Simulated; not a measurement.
# F- + NaH (NaHF−): an exchange reaction of three atoms

Aim: map the energy of F- + NaH (the system F + HNa), charge −1 over two coordinates, and find its wells, ridges and stiffness.

Computed with an electronic-structure code. Level: RKS CAM-B3LYP-D4/aug-cc-pVTZ.

## (1) Reference: F− by itself

input.yaml reads:

```yaml
crystal:
  periodic: [false, false, false]
  atoms:
    - { symbol: F, position_ang: [0.0, 0.0, 0.0] }
total_charge: -1
basis:
  gaussian: { orbitals: aug-cc-pVTZ }
hamiltonian:
  xc: { name: CAM-B3LYP }
```

The run is started by

```sh
$ dft run input.yaml --threads 1 --pin off --max-ram 2560MiB --backend cpu --events-out ev --progress --plain --runs-dir out
```

Log:

```text
Warning: RAYON_NUM_THREADS=1 ignored (pool sized by the plan → 1); use --threads N
Engine: dft, x86_64-unknown-linux-gnu
Functional definition: CAM-B3LYP
  parameter alpha = 0.19
  parameter beta = 0.46
  parameter omega = 0.33/bohr
  parameter ac = 0.81
  exchange = (1 - alpha - beta)*b88_x + beta*b88_x_sr(omega) + alpha*exact_x + beta*exact_x_lr(omega)
  correlation = (1 - ac)*vwn5_c + ac*lyp_c
206 factors; their error is unknown
45 factors; integrals over basis functions are off by at most 1.3e-4 eV
mean field evaluation 1: about -2698.7563 eV, gradient 1.1e2 eV
mean field evaluation 2: about -2690.3356 eV, gradient 1.6e2 eV
mean field evaluation 4: about -2717.6783 eV, gradient 4.1e-1 eV
mean field evaluation 8: about -2717.6780 eV, gradient 3.5e-2 eV
mean field -2717.67804038 eV, -99.8728258757 hartree, gradient 2.7e-5 eV, S^2 0.000000; 0 other end points of the search recorded, 0 dependent functions left out
reference -2717.67811490 eV, -99.8728286142 hartree; 5, 5 occupied and 41, 41 virtual orbitals, 206 factors
Total energy: -2717.67811490 eV, -99.8728286142 hartree
```

Run time: 0.17 s. Hardware: 1 thread of Intel Xeon Platinum 8488C (Sapphire Rapids), shared host; peak memory 0.085 GiB.

## (2) Reference: NaH by itself

input.yaml reads:

```yaml
crystal:
  periodic: [false, false, false]
  atoms:
    - { symbol: Na, position_ang: [0.0, 0.0, 0.0] }
    - { symbol: H, position_ang: [1.97, 0.0, 0.0] }
basis:
  gaussian: { orbitals: aug-cc-pVTZ }
hamiltonian:
  xc: { name: CAM-B3LYP }
  dispersion: d4
output:
  forces: true
relax:
  f_tol: 0.003
  max_steps: 120
```

The run is started by

```sh
$ dft run input.yaml --threads 1 --pin off --max-ram 2560MiB --backend cpu --events-out ev --progress --plain --runs-dir out
```

Log:

```text
Warning: RAYON_NUM_THREADS=1 ignored (pool sized by the plan → 1); use --threads N
The last accepted step is kept in <dir> (removed where the run ends without a failure and the disk answers)
[... 8 set-up lines as earlier in the session ...]
379 factors; their error is unknown
214 factors; integrals over basis functions are off by at most 3.2e-5 eV
mean field evaluation 1: about -4430.4073 eV, gradient 1.1e1 eV
mean field evaluation 2: about -4431.0378 eV, gradient 4.3e0 eV
mean field evaluation 4: about -4431.1595 eV, gradient 2.4e-1 eV
mean field evaluation 8: about -4431.1853 eV, gradient 1.0e-2 eV
mean field -4431.18528241 eV, -162.8430555634 hartree, gradient 3.6e-5 eV, S^2 0.000000; 0 other end points of the search recorded, 0 dependent functions left out
the calculation of the forces begins
reference -4431.18538801 eV, -162.8430594440 hartree; 6, 6 occupied and 67, 67 virtual orbitals, 379 factors
relax step   1: F+E_penalty+E_count = -4431.19955183 eV  Δ(F+E_penalty+E_count) = +0.000e0 eV  max|allowed force component| = 4.361e-1 eV/Å  Δτ_max = 0.0000 Å  (25 SCF iters, accepted)
these checks for a lower state are left out or cut short: starts, cluster_reference, orbital_swaps, neighbouring_geometries, increment
379 factors; their error is unknown
214 factors; integrals over basis functions are off by at most 3.2e-5 eV
mean field evaluation 16: about -4431.1693 eV, gradient 1.8e-2 eV
mean field -4431.19475914 eV, -162.8434038269 hartree, gradient 9.4e-6 eV, S^2 0.000000; 0 other end points of the search recorded, 0 dependent functions left out
the calculation of the forces begins
reference -4431.19486333 eV, -162.8434076558 hartree; 6, 6 occupied and 67, 67 virtual orbitals, 379 factors
relax step   2: F+E_penalty+E_count = -4431.20912255 eV  Δ(F+E_penalty+E_count) = -9.571e-3 eV  max|allowed force component| = 4.062e-1 eV/Å  Δτ_max = 0.0855 Å  (28 SCF iters, accepted)
these checks for a lower state are left out or cut short: starts, cluster_reference, orbital_swaps, neighbouring_geometries, increment
379 factors; their error is unknown
214 factors; integrals over basis functions are off by at most 3.2e-5 eV
mean field -4431.20837131 eV, -162.8439040647 hartree, gradient 7.7e-6 eV, S^2 0.000000; 0 other end points of the search recorded, 0 dependent functions left out
the calculation of the forces begins
reference -4431.20847600 eV, -162.8439079120 hartree; 6, 6 occupied and 67, 67 virtual orbitals, 379 factors
relax step   3: F+E_penalty+E_count = -4431.22254988 eV  Δ(F+E_penalty+E_count) = -1.343e-2 eV  max|allowed force component| = 5.530e-2 eV/Å  Δτ_max = 0.0298 Å  (28 SCF iters, accepted)
these checks for a lower state are left out or cut short: starts, cluster_reference, orbital_swaps, neighbouring_geometries, increment
379 factors; their error is unknown
214 factors; integrals over basis functions are off by at most 3.2e-5 eV
mean field evaluation 32: about -4431.2086 eV, gradient 1.6e-1 eV
mean field -4431.20868240 eV, -162.8439154970 hartree, gradient 1.0e-5 eV, S^2 0.000000; 0 other end points of the search recorded, 0 dependent functions left out
the calculation of the forces begins
reference -4431.20878718 eV, -162.8439193476 hartree; 6, 6 occupied and 67, 67 virtual orbitals, 379 factors
relax step   4: F+E_penalty+E_count = -4431.22284002 eV  Δ(F+E_penalty+E_count) = -2.901e-4 eV  max|allowed force component| = 2.589e-3 eV/Å  Δτ_max = 0.0055 Å  (24 SCF iters, accepted)
379 factors; their error is unknown
214 factors; integrals over basis functions are off by at most 3.2e-5 eV
mean field -4431.20868240 eV, -162.8439154970 hartree, gradient 3.4e-5 eV, S^2 0.000000; 1 other end points of the search recorded, 0 dependent functions left out
the calculation of the forces begins
reference -4431.20878718 eV, -162.8439193476 hartree; 6, 6 occupied and 67, 67 virtual orbitals, 379 factors
Total energy: -4431.22294480 eV, -162.8444396307 hartree
Atom 0 at     0.050139    -0.000000     0.000000 Å, force     0.002589    -0.000000    -0.000000 eV/Å
Atom 1 at     1.919861     0.000000    -0.000000 Å, force    -0.002589    -0.000000     0.000000 eV/Å
Dipole moment:    -1.308693    -0.000000     0.000000 e Å
```

It took 4.4 s on 1 thread of Intel Xeon Platinum 8488C (Sapphire Rapids), shared host; peak memory 0.14 GiB.

Relaxation path:

```
step  energy from step 1 (eV)  largest force component (eV/Å)
   1                   0.0000                          0.4361
   2                  -0.0096                          0.4062
   3                  -0.0230                          0.0553
   4                  -0.0233                          0.0026
```

The bond:

```
  bond  before (Å)  after (Å)  change (Å)
Na1–H2       1.970      1.870      -0.100
```

## (3) Setting up the map

- distance F1–Na2: 16 values from 1.808 to 4.208 Å
- distance Na2–H3: 16 values from 1.576 to 3.976 Å

Nothing else is relaxed (the angle F1–Na2–H3 is fixed at 180 degrees). Energies count from F with charge -1 far from the relaxed NaH (each part in its own basis).

Of the runs on the grid, 3 are shown in the steps below; the others differ only in the two coordinates.

## (4) Point distance F1–Na2 = 4.208 Å, distance Na2–H3 = 3.180 Å

input.yaml reads:

```yaml
crystal:
  periodic: [false, false, false]
  atoms:
    - { symbol: F, position_ang: [-4.208, 0.0, 0.0] }
    - { symbol: Na, position_ang: [0.0, 0.0, 0.0] }
    - { symbol: H, position_ang: [3.18, 0.0, 0.0] }
total_charge: -1
basis:
  gaussian: { orbitals: aug-cc-pVTZ }
hamiltonian:
  xc: { name: CAM-B3LYP }
  dispersion: d4
output:
  forces: true
```

The run is started by

```sh
$ dft run input.yaml --threads 1 --pin off --max-ram 2560MiB --backend cpu --events-out ev --progress --plain --runs-dir out
```

Log:

```text
Warning: RAYON_NUM_THREADS=1 ignored (pool sized by the plan → 1); use --threads N
[... 8 set-up lines as earlier in the session ...]
585 factors; their error is unknown
224 factors; integrals over basis functions are off by at most 1.4e-4 eV
mean field evaluation 1: about -6964.2880 eV, gradient 2.3e2 eV
mean field evaluation 2: about -6956.5485 eV, gradient 3.5e2 eV
mean field evaluation 4: about -7145.1521 eV, gradient 3.4e1 eV
mean field evaluation 8: about -7148.6287 eV, gradient 1.0e0 eV
mean field evaluation 16: about -7148.6563 eV, gradient 3.3e-3 eV
mean field evaluation 32: about -7131.9295 eV, gradient 1.8e1 eV
mean field -7148.65632250 eV, -262.7082743185 hartree, gradient 6.3e-5 eV, S^2 0.000000; 2 other end points of the search recorded, 0 dependent functions left out
the calculation of the forces begins
reference -7148.65644924 eV, -262.7082789760 hartree; 11, 11 occupied and 108, 108 virtual orbitals, 585 factors
Total energy: -7148.75410831 eV, -262.7118678807 hartree
Atom 0 at    -4.208000     0.000000     0.000000 Å, force     0.520921     0.000000    -0.000000 eV/Å
Atom 1 at     0.000000     0.000000     0.000000 Å, force     0.486186    -0.000000     0.000000 eV/Å
Atom 2 at     3.180000     0.000000     0.000000 Å, force    -1.007107     0.000000    -0.000000 eV/Å
Dipole moment:    -0.046074     0.000000    -0.000000 e Å
```

It took 3.7 s on 1 thread of Intel Xeon Platinum 8488C (Sapphire Rapids), shared host; peak memory 0.18 GiB.

On the map this point reads 14 kJ/mol.

## (5) Grid point distance F1–Na2 = 1.983 Å, distance Na2–H3 = 2.006 Å

input.yaml reads:

```yaml
crystal:
  periodic: [false, false, false]
  atoms:
    - { symbol: F, position_ang: [-1.983, 0.0, 0.0] }
    - { symbol: Na, position_ang: [0.0, 0.0, 0.0] }
    - { symbol: H, position_ang: [2.006, 0.0, 0.0] }
total_charge: -1
basis:
  gaussian: { orbitals: aug-cc-pVTZ }
hamiltonian:
  xc: { name: CAM-B3LYP }
  dispersion: d4
output:
  forces: true
```

The run is started by

```sh
$ dft run input.yaml --threads 1 --pin off --max-ram 2560MiB --backend cpu --events-out ev --progress --plain --runs-dir out
```

Log:

```text
Warning: RAYON_NUM_THREADS=1 ignored (pool sized by the plan → 1); use --threads N
[... 8 set-up lines as earlier in the session ...]
585 factors; their error is unknown
224 factors; integrals over basis functions are off by at most 1.3e-4 eV
mean field evaluation 1: about -7145.0836 eV, gradient 6.3e1 eV
mean field evaluation 2: about -7141.7879 eV, gradient 9.1e1 eV
mean field evaluation 4: about -7151.3440 eV, gradient 6.7e-1 eV
mean field evaluation 8: about -7151.3711 eV, gradient 1.1e-1 eV
mean field evaluation 16: about -7151.3712 eV, gradient 2.2e-5 eV
mean field -7151.37124822 eV, -262.8080459984 hartree, gradient 2.2e-5 eV, S^2 0.000000; 0 other end points of the search recorded, 0 dependent functions left out
the calculation of the forces begins
reference -7151.37135706 eV, -262.8080499985 hartree; 11, 11 occupied and 108, 108 virtual orbitals, 585 factors
Total energy: -7151.40036409 eV, -262.8091159872 hartree
Atom 0 at    -1.983000     0.000000     0.000000 Å, force    -0.418829     0.000000     0.000000 eV/Å
Atom 1 at     0.000000     0.000000     0.000000 Å, force     0.312452    -0.000000    -0.000000 eV/Å
Atom 2 at     2.006000     0.000000     0.000000 Å, force     0.106376     0.000000     0.000000 eV/Å
Dipole moment:    -0.705752     0.000000    -0.000000 e Å
```

Run time: 2.4 s. Hardware: 1 thread of Intel Xeon Platinum 8488C (Sapphire Rapids), shared host; peak memory 0.19 GiB.

Energy on the map's scale: −241 kJ/mol.

## (6) The run at distance F1–Na2 = 2.238 Å, distance Na2–H3 = 3.770 Å

input.yaml reads:

```yaml
crystal:
  periodic: [false, false, false]
  atoms:
    - { symbol: F, position_ang: [-2.238, 0.0, 0.0] }
    - { symbol: Na, position_ang: [0.0, 0.0, 0.0] }
    - { symbol: H, position_ang: [3.77, 0.0, 0.0] }
total_charge: -1
basis:
  gaussian: { orbitals: aug-cc-pVTZ }
hamiltonian:
  xc: { name: CAM-B3LYP }
  dispersion: d4
output:
  forces: true
```

The run is started by

```sh
$ dft run input.yaml --threads 1 --pin off --max-ram 2560MiB --backend cpu --events-out ev --progress --plain --runs-dir out
```

Log:

```text
Warning: RAYON_NUM_THREADS=1 ignored (pool sized by the plan → 1); use --threads N
[... 8 set-up lines as earlier in the session ...]
585 factors; their error is unknown
224 factors; integrals over basis functions are off by at most 1.4e-4 eV
mean field evaluation 1: about -7135.8928 eV, gradient 8.8e1 eV
mean field evaluation 2: about -7122.1881 eV, gradient 1.3e2 eV
mean field evaluation 4: about -7149.9734 eV, gradient 4.5e0 eV
mean field evaluation 8: about -7150.1455 eV, gradient 4.0e-2 eV
mean field evaluation 16: about -7150.1696 eV, gradient 2.1e-5 eV
mean field -7150.16961244 eV, -262.7638866981 hartree, gradient 2.1e-5 eV, S^2 0.000000; 0 other end points of the search recorded, 0 dependent functions left out
the calculation of the forces begins
reference -7150.16972891 eV, -262.7638909783 hartree; 11, 11 occupied and 108, 108 virtual orbitals, 585 factors
Total energy: -7150.20722211 eV, -262.7652688282 hartree
Atom 0 at    -2.238000     0.000000     0.000000 Å, force     1.192558     0.000000    -0.000000 eV/Å
Atom 1 at     0.000000     0.000000     0.000000 Å, force    -0.614743    -0.000000     0.000000 eV/Å
Atom 2 at     3.770000     0.000000     0.000000 Å, force    -0.577814     0.000000    -0.000000 eV/Å
Dipole moment:    -2.060094    -0.000000    -0.000000 e Å
```

Run time: 2.6 s. Hardware: 1 thread of Intel Xeon Platinum 8488C (Sapphire Rapids), shared host; peak memory 0.18 GiB.

Energy on the map's scale: −126 kJ/mol.

## (7) Energy over the grid

256 points were computed. Energies in kJ/mol, from F with charge -1 far from the relaxed NaH (each part in its own basis); the table lists every other line.

```tsv
distance Na2–H3 (Å) ↓, distance F1–Na2 (Å) →	1.808	1.983	2.238	2.537	2.868	3.225	3.604	4.002
3.770	−127	−144	−126	−88	−48	−8	26	54
3.372	−148	−167	−150	−115	−77	−38	−6	21
2.993	−172	−191	−177	−143	−108	−71	−40	−15
2.636	−195	−216	−203	−172	−139	−105	−75	−51
2.305	−212	−235	−224	−193	−159	−129	−102	−79
2.006	−217	−241	−233	−204	−170	−140	−114	−93
1.751	−199	−225	−218	−191	−159	−130	−106	−87
1.576	−161	−188	−183	−157	−126	−98	−75	−56
```

The largest force on an atom (eV/Å) at each point:

| distance Na2–H3 (Å) ↓, distance F1–Na2 (Å) → | 1.808 | 1.983 | 2.238 | 2.537 | 2.868 | 3.225 | 3.604 | 4.002 |
| --- | --- | --- | --- | --- | --- | --- | --- | --- |
| 3.770 | 2.89 | 0.54 | 1.19 | 1.30 | 1.26 | 1.05 | 0.82 | 0.79 |
| 3.372 | 3.06 | 0.71 | 1.12 | 1.21 | 1.20 | 1.00 | 0.89 | 0.93 |
| 2.993 | 3.21 | 0.86 | 1.05 | 1.13 | 1.14 | 0.95 | 1.00 | 1.04 |
| 2.636 | 3.25 | 0.91 | 0.98 | 1.08 | 1.06 | 0.94 | 0.99 | 1.04 |
| 2.305 | 3.12 | 0.78 | 0.91 | 1.15 | 0.94 | 0.83 | 0.66 | 0.51 |
| 2.006 | 2.82 | 0.42 | 0.86 | 1.09 | 0.98 | 0.79 | 0.61 | 0.47 |
| 1.751 | 2.90 | 1.40 | 2.08 | 2.28 | 2.12 | 1.87 | 1.64 | 1.46 |
| 1.576 | 3.17 | 3.12 | 3.77 | 3.98 | 3.83 | 3.59 | 3.37 | 3.20 |

## (8) Results

| quantity | value |
| --- | --- |
| lowest point | distance F1–Na2 = 1.983 Å, distance Na2–H3 = 2.006 Å, −241 kJ/mol |
| highest computed point | distance F1–Na2 = 4.208 Å, distance Na2–H3 = 3.976 Å, 322 kJ/mol above the lowest |
| largest force on an atom (eV/Å) | 0.41 at distance F1–Na2 = 4.208 Å, distance Na2–H3 = 2.006 Å to 3.98 at distance F1–Na2 = 2.537 Å, distance Na2–H3 = 1.576 Å; 0.42 at the lowest point |
| time for the whole task | 13 min on 1 thread, shared host |

**Reading.** The lowest computed point is at distance F1–Na2 = 1.983 Å, distance Na2–H3 = 2.006 Å, −241 kJ/mol from F with charge -1 far from the relaxed NaH (each part in its own basis). It is the only kind of minimum in the scanned range. The highest computed point, distance F1–Na2 = 4.208 Å, distance Na2–H3 = 3.976 Å, lies 322 kJ/mol above the lowest. Round the minimum the two coordinates are nearly uncoupled. 
